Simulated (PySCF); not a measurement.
# [TaHO4]2− ([TaO3(OH)]2-) at 6 levels

We compute a comparison of 6 runs (HF/def2-SVP, HF/def2-TZVP, PBE0/def2-SVP, B3LYP/def2-SVPD, PBE/def2-SVPD, MP2/def2-TZVP) of [TaHO4]2− ([TaO3(OH)]2-). 

Program for the calculation: PySCF 2.14.0.

**1. The molecule**

[TaHO4]2− has 6 atoms, charge -2, and is taken as a singlet. As SMILES, `[O]=[Ta-2](=[O])(=[O])[OH]`. The shape comes from GFN2-xTB, which is rough for such elements, and wasn't checked as a minimum.

Bond lengths: Ta1–O2 1.790 Å, Ta1–O3 1.790 Å, Ta1–O4 1.789 Å, Ta1–O5 2.171 Å, O5–H6 0.963 Å. Angles: O2–Ta1–O3 111.8°, O2–Ta1–O4 111.9°, O2–Ta1–O5 111.5°, O3–Ta1–O4 110.5°, O3–Ta1–O5 105.6°, O4–Ta1–O5 105.2°, Ta1–O5–H6 113.1°.

**2. Energy and gradient at HF/def2-SVP (core potential) (run 1)**

The input, input.py:

```python
from pyscf import gto

mol = gto.M(
    atom='''
Ta     0.213560     0.363710     0.347290
O      0.198730     0.379900     2.136680
O      1.879420     0.297100    -0.302960
O     -0.672340     1.757850    -0.340200
O     -0.790240    -1.392790    -0.439400
H     -0.829130    -1.405760    -1.401420
''',
    verbose=3,
    charge=-2,
    ecp={'Ta': 'def2-svp'},
    basis='def2-svp',
    max_memory=1860,
)

mf = mol.RHF()
mf.conv_tol = 1e-10
mf.kernel()
if not mf.converged:
    mf = mf.newton().run(mf.mo_coeff, mf.mo_occ)

etot = mf.e_tot
print('E(%s) = %.9f' % ('HF', etot))
grad = mf.nuc_grad_method().kernel()
dip = mf.dip_moment()
pop, q = mf.mulliken_pop()
```

Command:

```sh
$ OMP_NUM_THREADS=1 python input.py
```

The log of the run:

```text
converged SCF energy = -356.230805400746
E(HF) = -356.230805401
--------------- RHF gradients ---------------
         x                y                z
0 Ta     0.0199318908     0.0356067231     0.0224293565
1 O     0.0018597759     0.0025278278    -0.0264276397
2 O    -0.0236600513     0.0007864876     0.0084776889
3 O     0.0126062967    -0.0202980614     0.0090740123
4 O    -0.0082270833    -0.0153762467     0.0077445136
5 H    -0.0025108289    -0.0032467302    -0.0212979317
----------------------------------------------

WARN: System has nonzero charge -2; the dipole moment is origin-dependent.
[... 2 lines left out ...]
Dipole moment(X, Y, Z, Debye): -2.94400, -4.99438, -4.64877
[... 100 lines left out ...]
charge of    5H =      0.15067
```

Wall time 24 s (1 thread of Intel Xeon at 2.50GHz (Skylake/Cascade Lake), shared host); peak memory 0.19 GiB.

**3. Energy and forces at HF/def2-TZVP (core potential) (run 2)**

The input, input.xyz:

```xyz
6

Ta     0.213560     0.363710     0.347290
O      0.198730     0.379900     2.136680
O      1.879420     0.297100    -0.302960
O     -0.672340     1.757850    -0.340200
O     -0.790240    -1.392790    -0.439400
H     -0.829130    -1.405760    -1.401420
```

The input, input.py:

```python
from pyscf import gto

molecule = gto.M(
    atom='input.xyz',
    charge=-2,
    verbose=4,
    ecp={'Ta': 'def2-svp'},
    basis='def2-tzvp',
    max_memory=1860,
)

calc0 = molecule.RHF()
calc0.conv_tol = 1e-10
calc0.kernel()
if not calc0.converged:
    calc0 = calc0.newton().run(calc0.mo_coeff, calc0.mo_occ)

e_tot = calc0.e_tot
print('E = %.10f Eh' % e_tot)
grad = calc0.nuc_grad_method().kernel()
dip = calc0.dip_moment()
pop, q = calc0.mulliken_pop()
```

Command:

```sh
$ OMP_NUM_THREADS=1 python input.py
```

The log of the run:

```text
PySCF version 2.14.0

[... 66 lines left out ...]
converged SCF energy = -356.643535992704
[... 14 lines left out ...]
WARN: System has nonzero charge -2; the dipole moment is origin-dependent.
[... 2 lines left out ...]
Dipole moment(X, Y, Z, Debye): -2.95036, -5.00817, -4.64256
[... 177 lines left out ...]
charge of    5H =      0.27410
```

Wall time 2.2 min (1 thread of Intel Xeon at 2.50GHz (Skylake/Cascade Lake), shared host); peak memory 0.92 GiB.

Runs 3 to 5 aren't shown in full; the table further down has their settings and results.

**4. Energy and forces at MP2/def2-TZVP (core potential) (run 6)**

The input, calc.py:

```python
from pyscf import gto, mp

mol = gto.Mole()
mol.atom = [
    ('Ta', (0.213560, 0.363710, 0.347290)),
    ('O', (0.198730, 0.379900, 2.136680)),
    ('O', (1.879420, 0.297100, -0.302960)),
    ('O', (-0.672340, 1.757850, -0.340200)),
    ('O', (-0.790240, -1.392790, -0.439400)),
    ('H', (-0.829130, -1.405760, -1.401420)),
]
mol.ecp = {'Ta': 'def2-svp'}
mol.basis = 'def2-tzvp'
mol.max_memory = 1860
mol.verbose = 4
mol.charge = -2
mol.build()

mf = mol.RHF()
mf.conv_tol = 1e-10
mf.kernel()
if not mf.converged:
    mf = mf.newton().run(mf.mo_coeff, mf.mo_occ)

pt = mp.MP2(mf, frozen=4).run()
energy = pt.e_tot
print(f'total energy: {energy:.8f} hartree')
grad = pt.nuc_grad_method().kernel()
mf.analyze()
```

Command:

```sh
$ OMP_NUM_THREADS=1 python calc.py
```

The log of the run:

```text
PySCF version 2.14.0

[... 113 lines left out ...]
MO #20  energy= -0.076674888159866 occ= 2
[... 29 lines left out ...]
MO #50  energy= 1.14333641642583   occ= 0
[... 29 lines left out ...]
MO #80  energy= 2.28039293282017   occ= 0
[... 29 lines left out ...]
MO #110 energy= 4.31564875789024   occ= 0
[... 29 lines left out ...]
MO #140 energy= 6.24350567244063   occ= 0
[... 29 lines left out ...]
MO #170 energy= 678.3813123295     occ= 0
[... 180 lines left out ...]
WARN: System has nonzero charge -2; the dipole moment is origin-dependent.
Location of origin: [0. 0. 0.]

Dipole moment(X, Y, Z, Debye): -2.95036, -5.00817, -4.64256
```

Run time: 4.9 min. Hardware: 1 thread of Intel Xeon at 2.50GHz (Skylake/Cascade Lake), shared host; peak memory 2 GiB.

**5. The series**

| run | level | integration grid | frozen core orbitals | energy (Eh) | HOMO energy (eV) | LUMO energy (eV) | HOMO–LUMO gap (eV) | wall time |
| --- | --- | --- | --- | --- | --- | --- | --- | --- |
| 1 | HF/def2-SVP (core potential) | – | – | -356.230805 | -0.48 | 11.20 | 11.68 | 24 s |
| 2 | HF/def2-TZVP (core potential) | – | – | -356.643536 | -0.64 | 10.80 | 11.45 | 2.2 min |
| 3 | PBE0/def2-SVP (core potential) | 5 | – | -358.075161 | 3.54 | 8.96 | 5.42 | 76 s |
| 4 | B3LYP/def2-SVPD (core potential) | 5 | – | -358.499406 | 2.85 | 7.02 | 4.16 | 2.2 min |
| 5 | PBE/def2-SVPD (core potential) | 5 | – | -358.218678 | 4.09 | 6.69 | 2.60 | 2 min |
| 6 | MP2/def2-TZVP (core potential) | – | 4 | -357.999378 | -0.64 | 10.80 | 11.45 | 4.9 min |

**6. Results**

```
                                                    quantity          value
                                         run 6: total energy  -357.99938 Eh
                  run 6: HOMO energy (Hartree–Fock orbitals)       -0.64 eV
                  run 6: LUMO energy (Hartree–Fock orbitals)       10.80 eV
run 6: HOMO–LUMO gap (to an unbound level, set by the basis)       11.45 eV
          run 6: correlation energy (4 core orbitals frozen)    -1355.8 mEh
                             run 6: largest force on an atom     3.600 eV/Å
```

Over runs 1, 2, 3, 4, 5 the HOMO–LUMO gap runs from 2.60 eV (PBE/def2-SVPD) to 11.68 eV (HF/def2-SVP). The two ends differ in method and basis. The empty levels of an anion lie above zero and hang on the basis. Totals of different functionals can't be ranked against each other. In runs 3, 4, 5 the HOMO lies above zero, so the outermost electron may be held by the basis alone. All runs together took 13 min, the longest 4.9 min.
